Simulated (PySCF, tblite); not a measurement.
# C4H13AsSi: geometry, infrared bands and NMR shifts

Aim: predict the infrared bands and NMR shifts of C4H13AsSi (`CC[C@@H](C)[AsH][SiH3]`).

The runs use tblite 0.8.0 and PySCF 2.14.0, with density-fitted response routines of our own; the level of theory stands in each step. All values are computed, except where a source is named. Atoms count from 0, in the outputs and in this text.

### Step 1. The starting structure

19 atoms, charge 0, multiplicity 1; geometry from: force field or distance geometry start.

Bonds of the start (Å): C0–C1 1.51, C1–C2 1.53, C2–C3 1.52, C2–As4 1.89, As4–Si5 2.24, C0–H6 1.12, C0–H7 1.13, C0–H8 1.10, C1–H9 1.14, C1–H10 1.10, C2–H11 1.12, C3–H12 1.13, C3–H13 1.11, C3–H14 1.09, As4–H15 1.53, Si5–H16 1.47, Si5–H17 1.46, Si5–H18 1.48.

### Step 2. Geometry optimisation with GFN2-xTB

Job settings and geometry (Å):

```
{"job": {"kind": "relax", "xc": "GFN2-xTB", "basis": "xTB"}, "charge": 0, "multiplicity": 1}
C     -1.836200     1.208100     0.803700
C     -1.747600    -0.101400     0.064000
C     -0.307900    -0.587000     0.220200
C     -0.223500    -1.903600    -0.531000
As     0.950800     0.688200    -0.394900
Si     3.045200     0.618600     0.394700
H     -2.899000     1.541900     0.886100
H     -1.424300     1.125200     1.849800
H     -1.304300     2.024500     0.294700
H     -2.456900    -0.824000     0.582900
H     -2.079000    -0.013900    -0.979300
H     -0.190000    -0.793400     1.317600
H     -1.225900    -2.198200    -0.948300
H      0.078000    -2.725800     0.158000
H      0.505000    -1.817000    -1.338100
H      0.459800     1.977800    -1.058600
H      4.010700     1.065000    -0.625400
H      3.208600     1.481000     1.556400
H      3.426700    -0.756700     0.770400
```

Run with:

```
$ OMP_NUM_THREADS=1 python probes_run.py task.json out
```

The driver reads the jobs from task.json and runs them one after another.

Log:

```text
step      E/eV     max force
  0    -522.70411    3.320
  1    -523.04952    2.934
  2    -523.45668    2.681
  3    -523.74408    2.133
  4    -523.95865    2.071
  5    -524.11485    1.150
  6    -524.19851    0.728
  7    -524.24131    0.702
  8    -524.31410    1.031
  9    -524.38085    0.921
 10    -524.43384    0.541
 11    -524.46142    0.414
 12    -524.48684    0.569
 13    -524.51381    0.607
 14    -524.53827    0.375
 15    -524.56102    0.348
 16    -524.58100    0.313
 17    -524.59598    0.309
 18    -524.60442    0.169
 19    -524.60908    0.161
 20    -524.61377    0.202
 21    -524.61976    0.293
 22    -524.62559    0.220
 23    -524.63008    0.182
 24    -524.63356    0.159
 25    -524.63696    0.167
 26    -524.63987    0.142
 27    -524.64202    0.105
 28    -524.64387    0.109
 29    -524.64605    0.141
 30    -524.64860    0.137
 31    -524.65115    0.131
 32    -524.65365    0.134
 33    -524.65660    0.143
 34    -524.66052    0.163
 35    -524.66540    0.201
 36    -524.67080    0.188
 37    -524.67633    0.188
 38    -524.68207    0.206
 39    -524.68827    0.199
 40    -524.69450    0.227
 41    -524.69995    0.164
 42    -524.70429    0.140
 43    -524.70786    0.138
 44    -524.71096    0.152
 45    -524.71392    0.154
 46    -524.71687    0.136
 47    -524.71963    0.135
 48    -524.72238    0.144
 49    -524.72546    0.158
 50    -524.72856    0.123
 51    -524.73128    0.137
 52    -524.73439    0.130
 53    -524.73727    0.148
 54    -524.74083    0.163
 55    -524.74550    0.201
 56    -524.75024    0.253
 57    -524.75577    0.201
 58    -524.76148    0.180
 59    -524.77106    0.173
 60    -524.77514    0.175
 61    -524.78122    0.223
 62    -524.78456    0.164
 63    -524.78838    0.148
 64    -524.79632    0.229
 65    -524.80129    0.226
 66    -524.80792    0.208
 67    -524.81274    0.136
 68    -524.81655    0.130
 69    -524.81819    0.079
 70    -524.81905    0.097
 71    -524.81994    0.081
 72    -524.82114    0.055
 73    -524.82185    0.052
 74    -524.82243    0.057
 75    -524.82290    0.066
 76    -524.82352    0.059
 77    -524.82410    0.049
 78    -524.82448    0.035
 79    -524.82470    0.033
 80    -524.82492    0.037
 81    -524.82514    0.041
 82    -524.82530    0.032
 83    -524.82540    0.023
 84    -524.82549    0.026
 85    -524.82559    0.023
 86    -524.82570    0.023
 87    -524.82578    0.020
 88    -524.82587    0.021
 89    -524.82598    0.028
 90    -524.82613    0.040
 91    -524.82630    0.038
 92    -524.82645    0.025
 93    -524.82664    0.028
 94    -524.82691    0.041
 95    -524.82733    0.059
 96    -524.82778    0.057
 97    -524.82809    0.029
 98    -524.82825    0.027
 99    -524.82838    0.029
100    -524.82861    0.052
101    -524.82902    0.066
102    -524.82966    0.063
103    -524.83042    0.075
104    -524.83117    0.072
105    -524.83193    0.088
106    -524.83284    0.107
107    -524.83395    0.103
108    -524.83511    0.069
109    -524.83456    0.144
110    -524.83656    0.057
111    -524.83702    0.048
112    -524.83841    0.048
113    -524.83889    0.051
114    -524.83966    0.053
115    -524.84000    0.051
116    -524.84067    0.059
117    -524.84158    0.061
118    -524.84276    0.073
119    -524.84275    0.196
120    -524.84270    0.160
121    -524.84496    0.066
122    -524.84560    0.065
123    -524.84724    0.101
124    -524.84819    0.068
125    -524.84896    0.066
126    -524.85047    0.071
127    -524.85158    0.065
128    -524.85252    0.073
129    -524.85330    0.077
130    -524.85394    0.077
131    -524.85453    0.061
132    -524.85523    0.067
133    -524.85585    0.049
134    -524.85641    0.077
135    -524.85733    0.065
136    -524.85846    0.088
137    -524.85963    0.093
138    -524.86036    0.052
139    -524.86110    0.049
140    -524.86175    0.051
141    -524.86244    0.044
142    -524.86296    0.039
143    -524.86338    0.038
144    -524.86380    0.044
145    -524.86431    0.046
146    -524.86481    0.042
147    -524.86520    0.044
148    -524.86550    0.035
149    -524.86583    0.040
150    -524.86618    0.060
151    -524.86651    0.062
152    -524.86679    0.052
153    -524.86703    0.036
154    -524.86727    0.031
155    -524.86748    0.029
156    -524.86763    0.024
157    -524.86774    0.026
158    -524.86787    0.028
159    -524.86804    0.030
160    -524.86825    0.040
161    -524.86853    0.036
162    -524.86885    0.035
163    -524.86920    0.042
164    -524.86954    0.049
165    -524.86988    0.046
166    -524.87023    0.040
167    -524.87058    0.040
168    -524.87094    0.057
169    -524.87136    0.063
170    -524.87180    0.047
171    -524.87213    0.041
172    -524.87229    0.026
173    -524.87238    0.027
174    -524.87244    0.022
175    -524.87251    0.014
176    -524.87255    0.015
177    -524.87261    0.018
178    -524.87266    0.015
179    -524.87273    0.018
180    -524.87278    0.017
181    -524.87283    0.015
182    -524.87288    0.012
183    -524.87291    0.009
```

Along the way: (not every step is listed)

```csv
step,energy from step 0 (eV),largest force (eV/Å)
0,0.0000,3.3204
1,-0.3454,2.9340
2,-0.7526,2.6806
3,-1.0400,2.1335
4,-1.2545,2.0707
5,-1.4107,1.1499
6,-1.4944,0.7279
7,-1.5372,0.7024
8,-1.6100,1.0313
25,-1.9329,0.1672
42,-2.0002,0.1399
59,-2.0670,0.1733
76,-2.1194,0.0587
93,-2.1225,0.0277
110,-2.1324,0.0573
127,-2.1475,0.0655
144,-2.1597,0.0440
161,-2.1644,0.0361
178,-2.1685,0.0154
179,-2.1686,0.0179
180,-2.1687,0.0173
181,-2.1687,0.0150
182,-2.1688,0.0121
183,-2.1688,0.0087
```

Close pairs (by a distance rule), those that changed most:

```csv
bond,before (Å),after (Å),change (Å)
C2–As4,1.894,2.012,+0.118
As4–Si5,2.239,2.323,+0.084
C1–H9,1.138,1.095,-0.042
C0–H7,1.127,1.089,-0.038
C3–H12,1.125,1.092,-0.033
C0–H6,1.117,1.088,-0.029
C2–H11,1.123,1.097,-0.026
C3–H13,1.114,1.091,-0.024
```

The next job starts from the end point, and lists it.

### Step 3. Vibrational analysis with GFN2-xTB

Job settings and geometry (Å):

```
{"job": {"kind": "ir", "xc": "GFN2-xTB", "basis": "xTB"}, "charge": 0, "multiplicity": 1}
C     -2.159007     1.303639     0.668652
C     -1.757504    -0.081439     0.180955
C     -0.255759    -0.343346     0.297841
C      0.052236    -1.770215    -0.145716
As     0.804987     0.942736    -0.829386
Si     2.922739     0.269109    -0.152447
H     -3.240743     1.416887     0.649881
H     -1.813965     1.461686     1.689452
H     -1.720899     2.074191     0.031246
H     -2.297718    -0.834696     0.764754
H     -2.059288    -0.198936    -0.865680
H      0.040331    -0.224400     1.347735
H     -0.169976    -1.894023    -1.207701
H     -0.551844    -2.489466     0.408474
H      1.102824    -2.013890     0.014819
H      0.806491     2.049960     0.197398
H      3.880432     1.376193    -0.259517
H      2.981713    -0.215685     1.235723
H      3.425147    -0.819054    -1.003615
```

Log:

```text
mode    cm-1     km/mol
  1      47.4      0.04
  2      95.7      0.10
  3     116.1      0.20
  4     121.8      0.10
  5     190.5      1.04
  6     211.6      0.27
  7     233.8      0.26
  8     272.2      2.12
  9     341.0      1.04
 10     370.0      2.66
 11     434.8     33.02
 12     436.5      5.88
 13     457.7     39.79
 14     532.7     10.50
 15     681.8     33.45
 16     736.6     99.27
 17     786.4    606.79
 18     807.7    165.80
 19     814.0    143.22
 20     829.9      3.36
 21     891.1      0.56
 22     974.5      7.15
 23    1022.1      3.92
 24    1054.4      6.41
 25    1070.1      0.58
 26    1115.7      0.31
 27    1158.6      1.84
 28    1219.2     10.77
 29    1265.8      5.41
 30    1292.5      5.41
 31    1350.9      1.71
 32    1406.8      4.34
 33    1415.4      7.13
 34    1486.7      1.35
 35    1492.7      2.91
 36    1493.8      3.08
 37    1497.4      2.81
 38    1504.1      3.45
 39    1857.6    675.10
 40    2176.8    321.09
 41    2193.3    340.02
 42    2211.0    327.37
 43    2879.6     47.04
 44    2922.6     55.13
 45    2938.9     41.69
 46    2975.0     34.41
 47    2977.0     59.44
 48    2990.8     78.03
 49    3000.4     26.94
 50    3014.7     43.59
 51    3031.1     42.93
```

Which atoms move in the most intense modes:

| cm⁻¹ | km/mol | atoms |
| --- | --- | --- |
| 737 | 99.3 | H15 87 % |
| 786 | 606.8 | H17 33 %, H18 30 %, H16 26 % |
| 808 | 165.8 | H18 50 %, H16 42 % |
| 814 | 143.2 | H17 55 %, H16 23 %, H18 19 % |
| 1858 | 675.1 | H15 99 % |
| 2177 | 321.1 | H17 96 % |
| 2193 | 340.0 | H18 96 % |
| 2211 | 327.4 | H16 97 % |

### Step 4. NMR shieldings: PBE0/pcSseg-1

The job, as its differences from that of step 3:

```diff
@@ -1,2 +1,2 @@
-{"job": {"kind": "ir", "xc": "GFN2-xTB", "basis": "xTB"}, "charge": 0, "multiplicity": 1}
+{"job": {"kind": "nmr", "xc": "PBE0", "basis": "pcSseg-1"}, "charge": 0, "multiplicity": 1}
 C     -2.159007     1.303639     0.668652
```

With the program's defaults for keys left out, this is: GIAO PBE0/pcSseg-1 NMR shielding, non-relativistic, gas phase.

Log:

```text
coarse grid: 66600 points
cycle   1  E = -2684.7051387729  dE = -6.106e-01  |g| = 7.522e-01  |ddm| = 3.802e+00
cycle   2  E = -2684.6944314561  dE =  1.071e-02  |g| = 6.244e-01  |ddm| = 7.657e-01
cycle   3  E = -2684.7496532991  dE = -5.522e-02  |g| = 1.394e-01  |ddm| = 5.711e-01
cycle   4  E = -2684.7542095812  dE = -4.556e-03  |g| = 4.713e-02  |ddm| = 1.858e-01
cycle   5  E = -2684.7547589764  dE = -5.494e-04  |g| = 7.020e-03  |ddm| = 4.502e-02
cycle   6  E = -2684.7547711291  dE = -1.215e-05  |g| = 1.361e-03  |ddm| = 8.505e-03
cycle   7  E = -2684.7547715778  dE = -4.487e-07  |g| = 4.143e-04  |ddm| = 2.032e-03
final grid: 139672 points
cycle   8  E = -2684.7547301425  dE = -7.423e-08  |g| = 4.781e-04  |ddm| = 2.252e-03
cycle   9  E = -2684.7547301153  dE =  2.717e-08  |g| = 5.786e-04  |ddm| = 1.001e-03
cycle  10  E = -2684.7547302018  dE = -8.642e-08  |g| = 3.973e-05  |ddm| = 5.352e-04
cycle  11  E = -2684.7547302021  dE = -3.802e-10  |g| = 1.070e-05  |ddm| = 4.794e-05
converged SCF energy = -2684.7547302021

GIAO shielding tensors (ppm)
atom      isotropic    diamagn.    paramagn.     s11        s22        s33       span
  0 C      169.436     247.335     -77.899    158.942    165.536    183.829     24.887
  1 C      149.576     247.675     -98.099    136.304    142.051    170.372     34.068
  2 C      147.927     248.370    -100.444    129.663    150.923    163.194     33.531
  3 C      162.026     248.577     -86.551    144.116    156.135    185.827     41.710
  4 As    1775.219    2878.171   -1102.952   1617.763   1641.398   2066.495    448.732
  5 Si     430.999     880.099    -449.100    392.704    424.536    475.757     83.053
  6 H       30.452      27.872       2.580     25.528     27.207     38.620     13.092
  7 H       30.925      30.419       0.507     26.740     28.949     37.087     10.347
  8 H       30.454      30.794      -0.340     24.780     32.437     34.143      9.363
  9 H       29.978      31.395      -1.417     24.466     29.049     36.419     11.953
 10 H       30.369      31.857      -1.488     26.707     29.396     35.004      8.297
 11 H       29.536      34.176      -4.640     26.034     27.817     34.757      8.724
 12 H       30.619      31.390      -0.771     27.005     28.582     36.270      9.265
 13 H       30.380      30.636      -0.256     25.600     27.428     38.113     12.512
 14 H       30.367      31.718      -1.351     23.850     30.821     36.429     12.580
 15 H       28.814      31.651      -2.838     20.627     25.839     39.975     19.349
 16 H       27.654      28.460      -0.807     23.683     24.785     34.493     10.810
 17 H       27.648      29.330      -1.682     23.619     25.715     33.609      9.990
 18 H       27.750      29.018      -1.268     23.929     25.424     33.896      9.966
```

It took 66 s on 1 thread of Arm Neoverse N1, shared host; peak memory 1 GiB.

Shifts follow as δ = σ(reference) − σ, with reference shieldings (ppm) from runs at the same level and on the same kind of geometry: 1H TMS 31.72, 13C TMS 186.9, 29Si TMS 349.2, 75As AsH3 1989. The references are single molecules in the gas phase. Shifts against hydride references such as AlH4− lie on their own scale. Atoms listed in one row are averaged.

```
        atoms                             environment  σ (ppm)  δ (ppm)
           C2                     sp3 CH bonded to As    147.9     39.0
           C1                                 sp3 CH2    149.6     37.3
           C3                           methyl carbon    162.0     24.9
           C0                           methyl carbon    169.4     17.5
H16, H17, H18      hydrogen on a silicon bonded to As    27.68     4.03
          H15  hydrogen on an arsenic bonded to C, Si    28.81     2.90
          H11      hydrogen on an sp3 CH bonded to As    29.54     2.18
           H9                  hydrogen on an sp3 CH2    29.98     1.74
          H10                  hydrogen on an sp3 CH2    30.37     1.35
H12, H13, H14             hydrogen on a methyl carbon    30.46     1.26
   H6, H7, H8             hydrogen on a methyl carbon    30.61     1.11
          As4              arsenic bonded to C, Si, H     1775      213
          Si5               silicon bonded to As, 3 H    431.0    -81.8
```

The run also stored atomic charges by several schemes (e):

```
atoms  Mulliken    IAO  Hirshfeld  ESP fit
   C0     -0.26  -0.42      -0.12    -0.37
   C1     -0.21  -0.24      -0.07     0.04
   C2     -0.48  -0.24      -0.06     0.29
   C3     -0.21  -0.41      -0.12    -0.58
  As4     -0.20   0.08       0.08    -0.28
  Si5      0.37   0.36       0.22     0.36
```

Mayer bond orders: C0–C1 1.06, C1–C2 0.99, C2–C3 1.01, C2–As4 0.96, As4–Si5 0.93.

### Step 5. Outcome

| quantity | value |
| --- | --- |
| strongest single infrared mode (GFN2-xTB) | 1858 cm⁻¹, 675 km/mol |
| zero-point energy (GFN2-xTB) | 94.9 kcal/mol |
| 13C shifts against TMS (PBE0/pcSseg-1) | 39.0, 37.3, 24.9, 17.5 ppm |
| 1H shifts against TMS (PBE0/pcSseg-1, means over atoms taken as alike) | 4.03, 2.90, 2.18, 1.74, 1.35, 1.26, 1.11 ppm |
| 75As shifts against AsH3 (PBE0/pcSseg-1) | 213 ppm |
| 29Si shifts against TMS (PBE0/pcSseg-1) | -81.8 ppm |

What this shows: Over 183 steps the energy fell by 2.169 eV; of the close pairs, C2–As4 changed most, 1.894 to 2.012 Å. No mode is imaginary among the 51: a minimum at this level. The strongest single mode, at 1858 cm⁻¹, moves mainly H15. Unscaled tight-binding wavenumbers are off by several per cent, some by more. Its intensities can rank the bands wrongly. At PBE0/pcSseg-1: The widest tensor belongs to As4: span 449 ppm, with a paramagnetic part of -1103 ppm. Spin-orbit coupling is left out, which matters for shieldings and couplings at and beside the heavy atoms.
